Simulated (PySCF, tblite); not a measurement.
**C₂H₁₃NSeSi₃: geometry, infrared bands and NMR shifts**

Wanted: the infrared bands and NMR shifts of C₂H₁₃NSeSi₃ (`C[SiH2][Si@](C)([SeH])[SiH2]N`), by calculation.

Programs: tblite 0.8.0 and PySCF 2.14.0, with density-fitted response routines of our own. Each step states its level of theory. These are calculated values for one molecule in the gas phase, unless marked as measured. Atoms count from 0, in the outputs and in this text.

## (1) The starting structure

20 atoms, charge 0, multiplicity 1; geometry from: force field or distance geometry start.

Bonds of the start (Å): C0–Si1 1.86, Si1–Si2 2.24, Si2–C3 1.89, Si2–Se4 2.26, Si2–Si5 2.22, Si5–N6 1.79, C0–H7 1.10, C0–H8 1.11, C0–H9 1.11, Si1–H10 1.46, Si1–H11 1.48, C3–H12 1.14, C3–H13 1.11, C3–H14 1.09, Se4–H15 1.53, Si5–H16 1.48, Si5–H17 1.47, N6–H18 1.04, N6–H19 1.06.

## (2) Relaxing the molecule with GFN2-xTB

What the job is given:

```
{"job": {"kind": "relax", "xc": "GFN2-xTB", "basis": "xTB"}, "charge": 0, "multiplicity": 1}
C     -2.249400     1.399300    -0.008400
Si    -1.226200     0.507400     1.263500
Si     0.158200    -0.823100     0.107500
C     -0.955600    -1.666100    -1.161900
Se     1.063700    -2.479600     1.351000
Si     1.771800     0.345900    -0.874900
N      2.858700     1.137900     0.310500
H     -2.492800     0.713200    -0.838400
H     -1.714500     2.289000    -0.396800
H     -3.224500     1.715700     0.430000
H     -0.516300     1.521900     2.036700
H     -2.165300    -0.285200     2.092900
H     -1.800200    -2.101900    -0.539300
H     -0.355800    -2.491600    -1.599900
H     -1.302200    -0.930400    -1.893400
H      1.527700    -2.032300     2.736300
H      2.554200    -0.587600    -1.707900
H      1.157500     1.346800    -1.765800
H      3.287300     1.989600    -0.098800
H      3.618600     0.441700     0.554200
```

Started as:

```sh
> OMP_NUM_THREADS=1 python probes_run.py task.json out
```

One launch serves the whole session: the jobs run in the order shown.

The log of the run:

```text
step      E/eV     max force
  0    -603.21225    2.103
  1    -603.51114    1.400
  2    -603.71271    0.816
  3    -603.78412    0.823
  4    -603.90313    0.672
  5    -603.94362    0.571
  6    -603.98442    0.507
  7    -604.01234    0.454
  8    -604.04071    0.404
  9    -604.06240    0.347
 10    -604.08183    0.432
 11    -604.09424    0.433
 12    -604.10313    0.319
 13    -604.11104    0.207
 14    -604.11614    0.163
 15    -604.11999    0.157
 16    -604.12434    0.182
 17    -604.12896    0.187
 18    -604.13277    0.128
 19    -604.13554    0.138
 20    -604.13787    0.125
 21    -604.14052    0.132
 22    -604.14318    0.136
 23    -604.14532    0.130
 24    -604.14743    0.115
 25    -604.15044    0.147
 26    -604.15477    0.202
 27    -604.15960    0.204
 28    -604.16335    0.110
 29    -604.16569    0.120
 30    -604.16781    0.116
 31    -604.17093    0.196
 32    -604.17481    0.218
 33    -604.17812    0.136
 34    -604.18003    0.109
 35    -604.18125    0.125
 36    -604.18251    0.119
 37    -604.18476    0.129
 38    -604.18720    0.142
 39    -604.19024    0.106
 40    -604.19232    0.100
 41    -604.19394    0.108
 42    -604.19579    0.114
 43    -604.19797    0.130
 44    -604.20006    0.110
 45    -604.20155    0.111
 46    -604.20278    0.091
 47    -604.20384    0.073
 48    -604.20509    0.097
 49    -604.20614    0.082
 50    -604.20674    0.051
 51    -604.20710    0.036
 52    -604.20741    0.037
 53    -604.20774    0.043
 54    -604.20806    0.048
 55    -604.20831    0.039
 56    -604.20848    0.027
 57    -604.20863    0.036
 58    -604.20882    0.053
 59    -604.20912    0.063
 60    -604.20951    0.061
 61    -604.20994    0.051
 62    -604.21032    0.054
 63    -604.21060    0.053
 64    -604.21080    0.033
 65    -604.21092    0.028
 66    -604.21102    0.029
 67    -604.21119    0.056
 68    -604.21146    0.078
 69    -604.21183    0.072
 70    -604.21215    0.037
 71    -604.21235    0.034
 72    -604.21249    0.036
 73    -604.21266    0.049
 74    -604.21285    0.040
 75    -604.21299    0.025
 76    -604.21309    0.019
 77    -604.21317    0.022
 78    -604.21325    0.024
 79    -604.21331    0.019
 80    -604.21337    0.018
 81    -604.21342    0.020
 82    -604.21348    0.023
 83    -604.21353    0.015
 84    -604.21357    0.013
 85    -604.21361    0.013
 86    -604.21364    0.014
 87    -604.21367    0.012
 88    -604.21370    0.010
```

Step by step: (not every step is listed)

| step | energy from step 0 (eV) | largest force (eV/Å) |
| --- | --- | --- |
| 0 | 0.0000 | 2.1035 |
| 1 | -0.2989 | 1.3996 |
| 2 | -0.5005 | 0.8165 |
| 3 | -0.5719 | 0.8226 |
| 4 | -0.6909 | 0.6718 |
| 5 | -0.7314 | 0.5713 |
| 6 | -0.7722 | 0.5069 |
| 7 | -0.8001 | 0.4540 |
| 8 | -0.8285 | 0.4041 |
| 15 | -0.9077 | 0.1569 |
| 22 | -0.9309 | 0.1361 |
| 29 | -0.9534 | 0.1200 |
| 36 | -0.9703 | 0.1192 |
| 43 | -0.9857 | 0.1297 |
| 50 | -0.9945 | 0.0515 |
| 57 | -0.9964 | 0.0364 |
| 64 | -0.9985 | 0.0334 |
| 71 | -1.0001 | 0.0343 |
| 78 | -1.0010 | 0.0244 |
| 83 | -1.0013 | 0.0149 |
| 84 | -1.0013 | 0.0127 |
| 85 | -1.0014 | 0.0128 |
| 86 | -1.0014 | 0.0141 |
| 87 | -1.0014 | 0.0116 |
| 88 | -1.0014 | 0.0097 |

Close pairs (by a distance rule), those that changed most:

| bond | before (Å) | after (Å) | change (Å) |
| --- | --- | --- | --- |
| Si2–Se4 | 2.261 | 2.389 | +0.129 |
| Si2–Si5 | 2.222 | 2.347 | +0.125 |
| Si1–Si2 | 2.241 | 2.353 | +0.112 |
| Se4–H15 | 1.528 | 1.430 | -0.098 |
| Si5–N6 | 1.793 | 1.725 | -0.068 |
| N6–H19 | 1.059 | 1.008 | -0.051 |
| C3–H12 | 1.136 | 1.087 | -0.049 |
| C0–Si1 | 1.860 | 1.899 | +0.039 |

The end geometry stands in the next job.

## (3) Infrared spectrum with GFN2-xTB

What the job is given:

```
{"job": {"kind": "ir", "xc": "GFN2-xTB", "basis": "xTB"}, "charge": 0, "multiplicity": 1}
C     -2.356698     1.581423     0.156671
Si    -1.378929     0.462852     1.339024
Si     0.143172    -0.753236     0.019947
C     -0.808391    -1.877367    -1.199802
Se     1.084408    -2.404912     1.467153
Si     1.915068     0.289090    -1.111815
N      2.797376     1.051706     0.159058
H     -2.942010     0.998669    -0.548621
H     -1.693864     2.223035    -0.416426
H     -3.043969     2.221607     0.700377
H     -0.683388     1.314759     2.317125
H     -2.340073    -0.347668     2.103776
H     -1.610597    -2.411329    -0.697579
H     -0.152402    -2.620287    -1.646356
H     -1.246084    -1.293905    -2.004120
H      1.525832    -1.456541     2.442116
H      2.709419    -0.592073    -1.989769
H      1.444155     1.404230    -1.938861
H      3.496160     1.739207    -0.073651
H      3.135667     0.481420     0.918717
```

The log of the run:

```text
mode    cm-1     km/mol
  1      -4.7      1.10
  2      20.1      0.35
  3      58.7      0.64
  4      71.2      2.62
  5      81.0      1.49
  6     107.0      4.84
  7     120.4      1.65
  8     129.3     15.26
  9     136.8      2.64
 10     144.8      0.65
 11     149.7      7.94
 12     180.6      2.56
 13     245.1      7.81
 14     261.8     53.58
 15     359.9     47.49
 16     378.5      5.08
 17     416.1      2.20
 18     469.2      1.45
 19     537.6     19.10
 20     540.3     17.94
 21     546.2     26.28
 22     580.2     96.19
 23     635.0    443.55
 24     672.1    272.41
 25     720.4     25.53
 26     745.4     78.32
 27     789.6    162.65
 28     798.3     42.23
 29     800.9    226.38
 30     808.0    156.77
 31     823.8    155.73
 32     824.7     98.43
 33     835.2    204.91
 34     889.6    118.69
 35    1360.8     10.22
 36    1373.6      7.38
 37    1481.8      0.37
 38    1482.5      0.20
 39    1491.5      0.18
 40    1494.9      1.35
 41    1531.7     55.78
 42    2104.1    295.68
 43    2123.8    379.96
 44    2173.8    402.26
 45    2184.9    131.86
 46    2217.6    299.92
 47    3023.3     19.25
 48    3029.1     17.90
 49    3035.7     23.08
 50    3037.1     26.16
 51    3038.9     24.43
 52    3048.0     13.38
 53    3462.9      2.53
 54    3493.6      3.42
```

Which atoms move in the most intense modes:

| cm⁻¹ | km/mol | atoms |
| --- | --- | --- |
| 635 | 443.6 | H10 42 %, H11 34 % |
| 672 | 272.4 | H16 42 %, H17 30 % |
| 801 | 226.4 | H14 29 %, H12 18 %, H11 13 %, H10 12 % |
| 835 | 204.9 | H19 20 %, H18 20 %, H9 13 % |
| 2104 | 295.7 | H15 96 % |
| 2124 | 380.0 | H16 92 % |
| 2174 | 402.3 | H10 55 %, H11 40 % |
| 2218 | 299.9 | H17 95 % |

## (4) NMR shieldings: PBE0/pcSseg-1

The job, as its differences from that of step 3:

```diff
@@ -1,2 +1,2 @@
-{"job": {"kind": "ir", "xc": "GFN2-xTB", "basis": "xTB"}, "charge": 0, "multiplicity": 1}
+{"job": {"kind": "nmr", "xc": "PBE0", "basis": "pcSseg-1"}, "charge": 0, "multiplicity": 1}
 C     -2.356698     1.581423     0.156671
```

With the program's defaults for keys left out, this is: GIAO PBE0/pcSseg-1 NMR shielding, non-relativistic, gas phase.

The log of the run:

```text
coarse grid: 74184 points
cycle   1  E = -3407.6795700873  dE = -8.223e-01  |g| = 8.578e-01  |ddm| = 4.043e+00
cycle   2  E = -3407.6398037339  dE =  3.977e-02  |g| = 7.814e-01  |ddm| = 1.160e+00
cycle   3  E = -3407.7624568274  dE = -1.227e-01  |g| = 1.847e-01  |ddm| = 8.307e-01
cycle   4  E = -3407.7696733331  dE = -7.217e-03  |g| = 3.487e-02  |ddm| = 1.754e-01
cycle   5  E = -3407.7698316002  dE = -1.583e-04  |g| = 1.235e-02  |ddm| = 3.811e-02
cycle   6  E = -3407.7698705669  dE = -3.897e-05  |g| = 1.578e-03  |ddm| = 1.478e-02
cycle   7  E = -3407.7698710433  dE = -4.764e-07  |g| = 3.782e-04  |ddm| = 2.138e-03
final grid: 152096 points
cycle   8  E = -3407.7698585921  dE = -1.166e-07  |g| = 3.741e-04  |ddm| = 2.905e-03
cycle   9  E = -3407.7698585902  dE =  1.846e-09  |g| = 4.050e-04  |ddm| = 8.464e-04
cycle  10  E = -3407.7698586208  dE = -3.058e-08  |g| = 4.096e-05  |ddm| = 4.109e-04
cycle  11  E = -3407.7698586213  dE = -4.402e-10  |g| = 1.207e-05  |ddm| = 6.470e-05
converged SCF energy = -3407.7698586213

GIAO shielding tensors (ppm)
atom      isotropic    diamagn.    paramagn.     s11        s22        s33       span
  0 C      195.230     253.785     -58.555    189.298    197.513    198.879      9.582
  1 Si     412.705     881.446    -468.741    381.505    394.258    462.352     80.847
  2 Si     366.880     881.511    -514.631    327.568    370.946    402.126     74.558
  3 C      189.972     254.197     -64.225    184.146    191.663    194.107      9.961
  4 Se    2251.929    3002.345    -750.416   2039.086   2155.320   2561.382    522.295
  5 Si     398.161     880.191    -482.029    350.613    384.557    459.313    108.699
  6 N      268.844     315.518     -46.674    239.411    255.620    311.501     72.090
  7 H       31.586      31.601      -0.015     26.513     30.424     37.821     11.308
  8 H       31.630      32.674      -1.044     26.368     30.357     38.164     11.795
  9 H       31.350      28.262       3.089     26.024     27.700     40.328     14.304
 10 H       27.528      30.633      -3.105     24.019     26.623     31.942      7.923
 11 H       27.554      30.219      -2.666     23.692     26.669     32.300      8.608
 12 H       31.083      31.242      -0.159     26.752     28.524     37.974     11.221
 13 H       31.071      30.864       0.206     25.940     29.283     37.990     12.050
 14 H       31.429      32.337      -0.908     26.591     28.510     39.187     12.596
 15 H       32.181      32.663      -0.482     21.971     27.083     47.490     25.519
 16 H       26.525      29.408      -2.883     22.513     24.942     32.120      9.607
 17 H       26.746      30.545      -3.799     24.103     25.228     30.908      6.804
 18 H       31.622      28.715       2.907     23.041     26.785     45.042     22.001
 19 H       31.733      32.022      -0.289     22.885     30.733     41.581     18.695
```

It took 82 s on 1 thread of Arm Neoverse N1, shared host; peak memory 0.97 GiB.

The references, computed at this level on geometries of the same kind, shield at (ppm): 1H TMS 31.72, 13C TMS 186.9, 29Si TMS 349.2, 15N NH3 267.7, 77Se Me2Se 1758. Their shielding less the atom's gives the shift. The references are single molecules in the gas phase, so shifts against H2O, NH3, PH3, H3PO4 or CFCl3 are not on the usual liquid scales and can be off by tens of ppm. Atoms listed in one row are averaged.

| atoms | environment | σ (ppm) | δ (ppm) |
| --- | --- | --- | --- |
| C3 | methyl carbon bonded to Si | 190.0 | -3.0 |
| C0 | methyl carbon bonded to Si | 195.2 | -8.3 |
| H16 | hydrogen on a silicon bonded to N, Si | 26.53 | 5.19 |
| H17 | hydrogen on a silicon bonded to N, Si | 26.75 | 4.97 |
| H10 | hydrogen on a silicon bonded to C, Si | 27.53 | 4.19 |
| H11 | hydrogen on a silicon bonded to C, Si | 27.55 | 4.16 |
| H12, H13, H14 | hydrogen on a methyl carbon bonded to Si | 31.19 | 0.52 |
| H7, H8, H9 | hydrogen on a methyl carbon bonded to Si | 31.52 | 0.19 |
| H18, H19 | hydrogen on a nitrogen bonded to Si | 31.68 | 0.04 |
| H15 | hydrogen on a selenium bonded to Si | 32.18 | -0.46 |
| Si2 | silicon bonded to C, Se, 2 Si | 366.9 | -17.7 |
| Si5 | silicon bonded to N, Si, 2 H | 398.2 | -49.0 |
| Si1 | silicon bonded to C, Si, 2 H | 412.7 | -63.5 |
| Se4 | selenium bonded to Si, H | 2252 | -494 |
| N6 | nitrogen bonded to Si, 2 H | 268.8 | -1.1 |

Charges from the same density, by scheme (e):

| atoms | Mulliken | IAO | Hirshfeld | ESP fit |
| --- | --- | --- | --- | --- |
| C0 | -0.62 | -0.71 | -0.21 | -0.29 |
| Si1 | 0.43 | 0.49 | 0.25 | 0.40 |
| Si2 | 0.15 | 0.35 | 0.18 | 0.13 |
| C3 | -0.60 | -0.69 | -0.22 | -0.53 |
| Se4 | -0.40 | -0.26 | -0.12 | -0.31 |
| Si5 | 0.60 | 0.63 | 0.27 | 0.47 |
| N6 | -0.63 | -0.84 | -0.32 | -1.02 |

Mayer bond orders: C0–Si1 0.94, Si1–Si2 0.87, Si2–C3 0.94, Si2–Se4 0.90, Si2–Si5 0.85, Si5–N6 1.03.

## (5) Summary of results

| quantity | value |
| --- | --- |
| strongest single infrared mode (GFN2-xTB) | 635 cm⁻¹, 444 km/mol |
| zero-point energy (GFN2-xTB) | 87.3 kcal/mol |
| 13C shifts against TMS (PBE0/pcSseg-1) | -3.0, -8.3 ppm |
| 1H shifts against TMS (PBE0/pcSseg-1, means over atoms taken as alike) | 5.19, 4.97, 4.19, 4.16, 0.52, 0.19, 0.04, -0.46 ppm |
| 29Si shifts against TMS (PBE0/pcSseg-1) | -17.7, -49.0, -63.5 ppm |
| 77Se shifts against Me2Se (PBE0/pcSseg-1) | -494 ppm |
| 15N shifts against NH3 (PBE0/pcSseg-1) | -1.1 ppm |

What this shows: Over 88 steps the energy fell by 1.001 eV; of the close pairs, Si2–Se4 changed most, 2.261 to 2.389 Å. The lowest mode is slightly imaginary (5i cm⁻¹), a soft motion within the noise of the Hessian, so the minimum is not strictly shown. The strongest single mode, at 635 cm⁻¹, moves mainly H10 and H11. Unscaled tight-binding wavenumbers are off by several per cent, some by more. Its intensities can rank the bands wrongly. At PBE0/pcSseg-1: Shielding is most anisotropic at Se4 (span 522 ppm, paramagnetic term -750 ppm). Spin-orbit coupling is left out, which matters for shieldings and couplings at and beside the heavy atoms.
